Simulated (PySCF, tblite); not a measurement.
# C₇H₆FN₃: geometry, infrared bands and NMR shifts

What infrared bands and NMR shifts should C₇H₆FN₃ (`Cn1nc2cccc(F)c2n1`) show?

Computed with tblite 0.8.0 and PySCF 2.14.0, with density-fitted response routines of our own, on a single molecule in the gas phase. Atoms are numbered from 0 throughout.

## (1) The molecule as given

17 atoms, charge 0, multiplicity 1; geometry from: force field or distance geometry start.

Bonds of the start (Å): C0–N1 1.46, N1–N2 1.34, N2–C3 1.36, C3–C4 1.42, C4–C5 1.42, C5–C6 1.42, C6–C7 1.41, C7–F8 1.33, C7–C9 1.40, C9–N10 1.35, N10–N1 1.33, C9–C3 1.46, C0–H11 1.09, C0–H12 1.08, C0–H13 1.09, C4–H14 1.07, C5–H15 1.09, C6–H16 1.09.

## (2) Relaxing the molecule with GFN2-xTB

The job: settings as JSON, then the geometry in Å.

```
{"job": {"kind": "relax", "xc": "GFN2-xTB", "basis": "xTB"}, "charge": 0, "multiplicity": 1}
C      3.215100    -0.400700    -0.054600
N      1.770900    -0.211400    -0.020900
N      0.982000    -1.211900     0.406500
C     -0.247800    -0.656200     0.261600
C     -1.508900    -1.224400     0.563900
C     -2.610900    -0.376800     0.297700
C     -2.465600     0.944900    -0.211700
C     -1.210000     1.516700    -0.494200
F     -1.122000     2.755100    -0.976100
C     -0.096200     0.697800    -0.251700
N      1.219700     0.931900    -0.426200
H      3.495900    -1.108800     0.727300
H      3.464100    -0.784000    -1.030700
H      3.697200     0.564300     0.118900
H     -1.621100    -2.218600     0.945700
H     -3.612400    -0.750300     0.514300
H     -3.356900     1.544600    -0.379500
```

Run with:

```
$ OMP_NUM_THREADS=1 python probes_run.py task.json out
```

This one command runs all jobs of the session in turn.

The program printed:

```text
step      E/eV     max force
  0    -857.81182    2.932
  1    -858.02658    0.824
  2    -858.06310    0.535
  3    -858.08138    0.320
  4    -858.09056    0.210
  5    -858.09348    0.110
  6    -858.09434    0.074
  7    -858.09508    0.056
  8    -858.09543    0.040
  9    -858.09556    0.023
 10    -858.09562    0.021
 11    -858.09567    0.021
 12    -858.09571    0.023
 13    -858.09575    0.019
 14    -858.09579    0.015
 15    -858.09581    0.010
 16    -858.09582    0.007
```

Along the way:

```csv
step,energy from step 0 (eV),largest force (eV/Å)
0,0.0000,2.9316
1,-0.2148,0.8237
2,-0.2513,0.5350
3,-0.2696,0.3199
4,-0.2787,0.2104
5,-0.2817,0.1105
6,-0.2825,0.0738
7,-0.2833,0.0562
8,-0.2836,0.0404
9,-0.2837,0.0228
10,-0.2838,0.0206
11,-0.2839,0.0206
12,-0.2839,0.0232
13,-0.2839,0.0191
14,-0.2840,0.0149
15,-0.2840,0.0100
16,-0.2840,0.0073
```

Close pairs (by a distance rule), those that changed most:

```csv
bond,before (Å),after (Å),change (Å)
C4–C5,1.416,1.369,-0.047
N1–N2,1.344,1.304,-0.040
C6–C7,1.408,1.369,-0.040
N1–N10,1.332,1.303,-0.030
C0–N1,1.457,1.431,-0.026
C3–C9,1.456,1.432,-0.024
C5–C6,1.424,1.408,-0.016
C3–C4,1.416,1.400,-0.016
```

The final coordinates are the input of the step that follows.

## (3) Vibrational analysis with GFN2-xTB

The job: settings as JSON, then the geometry in Å.

```
{"job": {"kind": "ir", "xc": "GFN2-xTB", "basis": "xTB"}, "charge": 0, "multiplicity": 1}
C      3.194087    -0.396630    -0.055298
N      1.775271    -0.215549    -0.014367
N      0.980371    -1.165248     0.393157
C     -0.251227    -0.645340     0.266982
C     -1.517012    -1.174917     0.543314
C     -2.599187    -0.372222     0.302399
C     -2.464193     0.934721    -0.202866
C     -1.231615     1.462913    -0.476469
F     -1.121355     2.713907    -0.960344
C     -0.092555     0.682048    -0.246704
N      1.222789     0.897827    -0.404893
H      3.476998    -1.109555     0.716268
H      3.494948    -0.785912    -1.030024
H      3.675889     0.565328     0.107016
H     -1.614750    -2.176233     0.928670
H     -3.593967    -0.740147     0.502752
H     -3.341488     1.537039    -0.379502
```

The program printed:

```text
mode    cm-1     km/mol
  1     -27.8      0.15
  2     129.7      3.74
  3     176.6      0.24
  4     209.6      5.17
  5     264.3      0.37
  6     311.3      3.04
  7     337.4      4.04
  8     446.2      1.94
  9     500.1      0.27
 10     518.9      0.86
 11     559.5      2.84
 12     595.4      3.42
 13     630.7      5.22
 14     646.6      6.49
 15     725.4      0.09
 16     783.5     10.72
 17     801.2     44.68
 18     880.4      0.90
 19     887.1      6.42
 20     917.1      0.38
 21    1049.6     37.40
 22    1051.9     21.53
 23    1072.8     31.76
 24    1093.5      6.57
 25    1101.4     53.28
 26    1168.9      6.28
 27    1225.1     63.34
 28    1308.0      2.53
 29    1325.4     31.79
 30    1342.1     19.21
 31    1355.9     12.09
 32    1381.5     15.36
 33    1382.4    106.36
 34    1429.3     16.47
 35    1441.9      9.62
 36    1453.4      0.26
 37    1527.1     44.11
 38    1571.1     65.40
 39    1624.9     11.40
 40    2988.0      8.97
 41    3037.9      2.02
 42    3049.0      2.06
 43    3093.0     13.60
 44    3110.3     16.94
 45    3116.9     20.35
```

The strongest bands and the atoms that carry them (share of the mass-weighted mode):

```csv
cm⁻¹,km/mol,atoms
801,44.7,"H14 31 %, H15 24 %, H16 23 %"
1050,37.4,"N10 37 %, N2 30 %"
1101,53.3,"H14 18 %, N2 13 %, C7 11 %"
1225,63.3,"H15 31 %, C7 26 %, H16 15 %"
1325,31.8,"N2 20 %, C7 17 %, N1 13 %, C3 11 %"
1382,106.4,"N1 45 %, N2 13 %, N10 13 %"
1527,44.1,"C3 22 %, C5 21 %, C6 12 %, C7 11 %"
1571,65.4,"C9 24 %, C6 20 %, C3 16 %, C7 14 %"
```

## (4) Chemical shifts: PBE0/pcSseg-1

Settings changed since step 3:

```diff
@@ -1,2 +1,2 @@
-{"job": {"kind": "ir", "xc": "GFN2-xTB", "basis": "xTB"}, "charge": 0, "multiplicity": 1}
+{"job": {"kind": "nmr", "xc": "PBE0", "basis": "pcSseg-1"}, "charge": 0, "multiplicity": 1}
 C      3.194087    -0.396630    -0.055298
```

Level: GIAO PBE0/pcSseg-1 NMR shielding, non-relativistic, gas phase.

The program printed:

```text
coarse grid: 15600 points
cycle   1  E = -533.5991031482  dE =  2.459e+00  |g| = 7.009e-01  |ddm| = 4.306e+00
cycle   2  E = -533.4323805127  dE =  1.667e-01  |g| = 1.156e+00  |ddm| = 1.443e+00
cycle   3  E = -533.6973940363  dE = -2.650e-01  |g| = 1.299e-01  |ddm| = 9.112e-01
cycle   4  E = -533.6996877205  dE = -2.294e-03  |g| = 8.698e-02  |ddm| = 2.175e-01
cycle   5  E = -533.7012047538  dE = -1.517e-03  |g| = 2.200e-02  |ddm| = 8.375e-02
cycle   6  E = -533.7012881300  dE = -8.338e-05  |g| = 9.722e-03  |ddm| = 2.657e-02
cycle   7  E = -533.7013066832  dE = -1.855e-05  |g| = 2.941e-03  |ddm| = 1.097e-02
cycle   8  E = -533.7013086358  dE = -1.953e-06  |g| = 6.118e-04  |ddm| = 3.054e-03
final grid: 155272 points
cycle   9  E = -533.7673372326  dE = -4.315e-05  |g| = 7.287e-03  |ddm| = 4.577e-02
cycle  10  E = -533.7673361214  dE =  1.111e-06  |g| = 8.148e-03  |ddm| = 1.586e-02
cycle  11  E = -533.7673497933  dE = -1.367e-05  |g| = 1.618e-03  |ddm| = 8.090e-03
cycle  12  E = -533.7673502231  dE = -4.299e-07  |g| = 3.386e-04  |ddm| = 1.706e-03
cycle  13  E = -533.7673502399  dE = -1.680e-08  |g| = 2.304e-04  |ddm| = 5.494e-04
cycle  14  E = -533.7673502514  dE = -1.148e-08  |g| = 3.556e-05  |ddm| = 2.312e-04
cycle  15  E = -533.7673502516  dE = -2.194e-10  |g| = 1.878e-05  |ddm| = 4.496e-05
converged SCF energy = -533.7673502516

GIAO shielding tensors (ppm)
atom      isotropic    diamagn.    paramagn.     s11        s22        s33       span
  0 C      143.627     242.865     -99.238    116.296    127.703    186.882     70.586
  1 N      -18.036     338.033    -356.069   -165.208     24.413     86.686    251.895
  2 N      -80.839     329.520    -410.359   -290.118   -109.941    157.541    447.659
  3 C       34.103     252.791    -218.688    -18.821     -9.023    130.153    148.974
  4 C       67.449     251.703    -184.254    -24.300     50.000    176.646    200.946
  5 C       55.592     256.040    -200.448    -51.780     44.103    174.454    226.235
  6 C       71.060     258.977    -187.918    -15.204     61.678    166.706    181.910
  7 C       23.591     246.672    -223.081    -49.677     37.090     83.360    133.038
  8 F      295.561     474.825    -179.264    212.903    284.025    389.757    176.854
  9 C       46.795     253.653    -206.859    -13.971     19.428    134.927    148.899
 10 N      -78.817     327.340    -406.157   -302.777   -102.398    168.723    471.500
 11 H       27.077      28.216      -1.139     21.867     26.847     32.516     10.649
 12 H       27.206      27.523      -0.318     23.698     24.710     33.209      9.510
 13 H       27.053      28.131      -1.077     21.846     26.859     32.455     10.610
 14 H       23.720      30.303      -6.583     19.125     25.189     26.847      7.721
 15 H       24.030      29.275      -5.246     19.947     25.322     26.820      6.873
 16 H       24.312      28.719      -4.406     20.131     25.079     27.727      7.596
```

Run time: 1.7 min. Hardware: 1 thread, shared host.

Shifts follow as δ = σ(reference) − σ, with reference shieldings (ppm) from runs at the same level and on the same kind of geometry: 1H TMS 31.72, 13C TMS 186.9, 19F CFCl3 170.9, 15N NH3 267.7. The references are single molecules in the gas phase, so shifts against H2O, NH3 or PH3 are not on the usual liquid scales. Atoms listed in one row are averaged.

```csv
atoms,environment,σ (ppm),δ (ppm),δ scaled to CDCl3
C7,aromatic carbon bearing fluorine,23.6,163.3,157.5
C3,ring-fusion aromatic carbon,34.1,152.8,147.2
C9,ring-fusion aromatic carbon,46.8,140.1,134.9
C5,aromatic CH,55.6,131.3,126.3
C4,aromatic CH,67.4,119.5,114.7
C6,aromatic CH,71.1,115.9,111.2
C0,methyl carbon bonded to N,143.6,43.3,40.3
H14,hydrogen on an aromatic CH,23.72,8.00,7.64
H15,hydrogen on an aromatic CH,24.03,7.69,7.35
H16,hydrogen on an aromatic CH,24.31,7.40,7.09
"H11, H12, H13",hydrogen on a methyl carbon bonded to N,27.11,4.61,4.45
N2,pyridine-type nitrogen of an azole,-80.8,348.6,–
N10,pyridine-type nitrogen of an azole,-78.8,346.5,–
N1,pyrrole-type ring nitrogen,-18.0,285.8,–
F8,aryl fluorine,295.6,-124.6,–
```

The scaled column applies a straight-line fit of computed shieldings to shifts measured in CDCl3, and one for carbons that bear F (root-mean-square error 0.16 ppm for H, 1.9 ppm for C).

Charges from the same density, by scheme (e):

```csv
atoms,Mulliken,IAO,Hirshfeld,ESP fit
C0,0.00,-0.31,-0.05,-0.45
N1,-0.23,0.20,0.12,0.70
N2,-0.25,-0.26,-0.14,-0.62
C3,0.07,0.07,0.01,0.44
C4,0.00,-0.18,-0.06,-0.45
C5,-0.06,-0.15,-0.05,-0.10
C6,-0.16,-0.21,-0.07,-0.36
C7,0.39,0.29,0.09,0.19
F8,-0.27,-0.26,-0.08,-0.14
C9,0.05,0.02,0.00,0.24
N10,-0.25,-0.25,-0.14,-0.59
```

Mayer bond orders: C0–N1 0.89, N1–N2 1.27, N2–C3 1.34, C3–C4 1.29, C4–C5 1.56, C5–C6 1.29, C6–C7 1.59, C7–F8 0.90, C7–C9 1.21, C9–N10 1.33, N10–N1 1.28, C9–C3 1.16.

Ring of atoms N1, N2, C3, C9, N10: NICS(0) -15.8, NICS(1) -15.1, NICS(1)zz -38.0 ppm.

Ring of atoms C3, C4, C5, C6, C7, C9: NICS(0) -10.8, NICS(1) -11.3, NICS(1)zz -27.0 ppm.

## (5) Summary of results

| quantity | value |
| --- | --- |
| strongest single infrared mode (GFN2-xTB) | 1382 cm⁻¹, 106 km/mol |
| zero-point energy (GFN2-xTB) | 76.7 kcal/mol |
| 13C shifts against TMS (PBE0/pcSseg-1) | 163.3, 152.8, 140.1, 131.3, 119.5, 115.9, 43.3 ppm |
| 1H shifts against TMS (PBE0/pcSseg-1) | 8.00, 7.69, 7.40, 4.61 ppm |
| 15N shifts against NH3 (PBE0/pcSseg-1) | 348.6, 346.5, 285.8 ppm |
| 19F shifts against CFCl3 (PBE0/pcSseg-1) | -124.6 ppm |

The optimisation took 16 steps and gained 0.284 eV; among the bonded pairs, C4–C5 changed most, from 1.416 to 1.369 Å. The lowest mode is imaginary (28i cm⁻¹), so the xTB geometry is not a minimum. GFN2-xTB is a fitted tight-binding method: band positions and strengths are rough. Its intensities can rank the bands wrongly. At PBE0/pcSseg-1: The widest tensor belongs to N10: span 472 ppm, with a paramagnetic part of -406 ppm. NICS(1)zz of -38 ppm above the planar ring from N1 marks a diatropic (aromatic) ring current. NICS(1)zz of -27 ppm above the planar ring from C3 marks a diatropic (aromatic) ring current.
